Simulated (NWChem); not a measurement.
Molecule: C₈H₆; SMILES C#Cc1ccccc1

Results from NWChem. Pople sets run with spherical d functions. Geometry: optimised at PBE0/def2-SVP. B3LYP is NWChem's, with the RPA form of VWN correlation.

Q: Taking B3LYP/def2-SVP as the yardstick, which of these has the fewest basis functions while keeping “highest occupied level (eV)” within 0.05 eV of it: B3LYP/STO-3G; B3LYP/6-31G*; B3LYP/3-21G?

A: none of them.
```
level           basis functions  highest occupied level (eV)  relative time (rough)
--------------  ---------------  ---------------------------  ---------------------
B3LYP/STO-3G                 46                        -4.80                      1
B3LYP/3-21G                  84                        -6.45                      2
B3LYP/6-31G*                124                        -6.28                      4
B3LYP/def2-SVP              142                        -6.56                      5
```

The yardstick is one finite set, not the basis-set limit.
